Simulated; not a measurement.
**F₂ on a two-dimensional sheet of ZrS₂ of the 1T type: a line through a two-coordinate scan**

How does the energy of F₂ on a two-dimensional sheet of ZrS₂ of the 1T type (12 atoms of substrate and one adsorbate in a 2 × 2 cell) vary with height of the F2 axis above the plane of S5, at distance F13-F14 = 1.420 Å?

Method: DFT PBE+D3(BJ), scalar-relativistic, plane waves, PAW.

17 further runs of the same task are left out: 17 set aside as unsound or not needed. Runs told in other sessions of the task aren't counted.

### Step 1. The structure to begin with

The structure is monoclinic, space group Cm (No. 8). Conventional cell: a = 12.641 Å, b = 7.298 Å, c = 20.917 Å, α = 90.00°, β = 90.00°, γ = 90.00°. Around Zr (site symmetry 1) lie 6 S at 2.56 Å and 1 F at 2.92 Å. Zr (site symmetry m) is surrounded by 6 S at 2.56 Å and 1 F at 2.66 Å. Around Zr (site symmetry m) lie 6 S at 2.56 Å. S (site symmetry m) has 3 Zr at 2.56 Å in its first shell of neighbours. S (site symmetry 1) has 2 F at 2.02 to 2.66 Å and 3 Zr at 2.56 Å in its first shell of neighbours. Around S (site symmetry m) lie 1 F at 1.61 Å and 3 Zr at 2.56 Å. Around S (site symmetry 1) lie 3 Zr at 2.56 Å. Only part of the 11 independent sites is listed.

As a file:

```xyz
14
Lattice="7.2985 0.0000 0.0000 -3.6492 6.3207 0.0000 0.0000 0.0000 20.9173" Properties=species:S:1:pos:R:3 pbc="T T T"
Zr    0.0000    0.0000    5.4587
Zr   -1.8246    3.1603    5.4587
Zr    3.6492    0.0000    5.4587
Zr    1.8246    3.1603    5.4587
S     0.0000    2.1069    6.9173
S    -1.8246    5.2672    6.9173
S     3.6492    2.1069    6.9173
S     1.8246    5.2672    6.9173
S     1.8246    1.0534    4.0000
S     0.0000    4.2138    4.0000
S     5.4739    1.0534    4.0000
S     3.6492    4.2138    4.0000
F     3.0344    4.5688    7.7173
F     4.2641    3.8588    7.7173
```

This is the geometry of the first run shown, built on a cell relaxed beforehand with the same method.

### Step 2. The scan

Atoms count from 1 in the order of the input.

F2 lies flat over one site of a rigid substrate while its bond length and height are varied.

The axes are (1) distance F13-F14: 8 values from 1.320 to 3.320 Å; (2) height of the F2 axis above the plane of S5: 8 values from 0.80 to 3.60 Å.

Nothing else is relaxed. Points are written as (first, second).

### Step 3. The run at (1.420 Å, 0.80 Å)

A dipole layer in the vacuum cancels the field that periodic copies would set up if the slab's two faces differ.

The input, input.yaml:

```yaml
crystal:
  lattice:
    - [7.2984879073, 1.0e-10, 0.0]
    - [-3.6492439537, 6.3206759369, 0.0]
    - [0.0, 0.0, 20.917308118]
  atoms:
    - { symbol: Zr, position: [0.0, 0.0, 0.2609635058] }
    - { symbol: Zr, position: [0.0, 0.5, 0.2609635058] }
    - { symbol: Zr, position: [0.5, 0.0, 0.2609635058] }
    - { symbol: Zr, position: [0.5, 0.5, 0.2609635058] }
    - { symbol: S, position: [0.1666666667, 0.3333333333, 0.3306978163] }
    - { symbol: S, position: [0.1666666667, 0.8333333333, 0.3306978163] }
    - { symbol: S, position: [0.6666666667, 0.3333333333, 0.3306978163] }
    - { symbol: S, position: [0.6666666667, 0.8333333333, 0.3306978163] }
    - { symbol: S, position: [0.3333333333, 0.1666666667, 0.1912291953] }
    - { symbol: S, position: [0.3333333333, 0.6666666667, 0.1912291953] }
    - { symbol: S, position: [0.8333333333, 0.1666666667, 0.1912291953] }
    - { symbol: S, position: [0.8333333333, 0.6666666667, 0.1912291953] }
    - { symbol: F, position: [0.7771684542, 0.7228315458, 0.3689436554] }
    - { symbol: F, position: [0.8894982125, 0.6105017875, 0.3689436554] }
basis:
  ecutwfc: 420
kpoints:
  mp_grid: { grid: [6, 6, 1] }
hamiltonian:
  xc: pbe
  pseudopotentials: { kind: paw, paw: { folder: soft_1 } }
  dispersion: d3bj
scf:
  occupations: { method: gaussian, width: 0.05 }
output:
  forces: true
  eigenvalues: true
efield:
  axis: 3
  dipole_correction: true
  ramp_width: 0.04
```

Run with:

```
$ dft run input.yaml --threads 2 --pin off --max-ram 6144MiB --backend cpu --events-out ev --progress --plain --runs-dir out
```

The log of the run (excerpt; [...] marks lines left out):

```text
Warning: RAYON_NUM_THREADS=2 ignored (pool sized by the plan → 2); use --threads N
[...]
Pseudopotentials: kind: paw
Pseudopotential: Zr, paw, valence charge 12, recommended cutoff 420 eV (normal), <dir>
Pseudopotential: S, paw, valence charge 6, recommended cutoff 420 eV (normal), <dir>
Pseudopotential: F, paw, valence charge 7, recommended cutoff 420 eV (normal), <dir>
Functional definition: PBE
[...]
Crystal: 14 atoms, lattice volume = 964.944 Å³
Basis set: ecut = 420 eV, 18873 PW (Γ), exchange–correlation on 100×100×288 points (8 copies of the dense FFT grid, shifted against one another)
Bands: 69, of which v1, the nominal top of the filled ones, is band 55 counted from 1 (54 counted from 0)
Symmetry: 2 space group operations
[...]
E sigma→0 (E₀):  -25579.282597 eV
Fermi energy:    -1.437091 eV
Dipole field:    D = 0.017371 V/Å  (p = 0.092630 e·Å, saw-weighted, corrected)
Work function:   Φ+ = 5.1933 eV   Φ− = 5.5566 eV
Levels:          The Fermi level and band energies are counted from a zero that moves with the ramp; work functions are not
[...]
--- Forces (eV/Å), atoms counted from 1 ---
  atom   1  Zr     1.11198794     0.50391844    -0.55008861
  atom   2  Zr    -0.00402991     0.00232667    -0.11987941
  atom   3  Zr    -0.57083695     0.32957287    -0.41798461
  atom   4  Zr     0.11958780    -1.21496903    -0.55008861
  atom   5  S      0.02885660    -0.01666037     0.15170626
  atom   6  S      2.21337267     2.96286261    -1.90174978
  atom   7  S     -1.45922796    -3.39826827    -1.90174978
  atom   8  S     -5.32360972     3.07358751    -2.56615223
[...]
--- Band table (eV; the first three rows and the last of 13) ---
[...]
```

Run time: 29 s. Hardware: 2 threads of Intel Xeon Platinum 8559C (Emerald Rapids), shared host; peak memory 1.6 GiB.

This gives gap on the mesh 0.44 eV (a mesh can miss band crossings, so it may be none); dipole along +c 0.093 e·Å per cell.

[end of part 1 of 3]
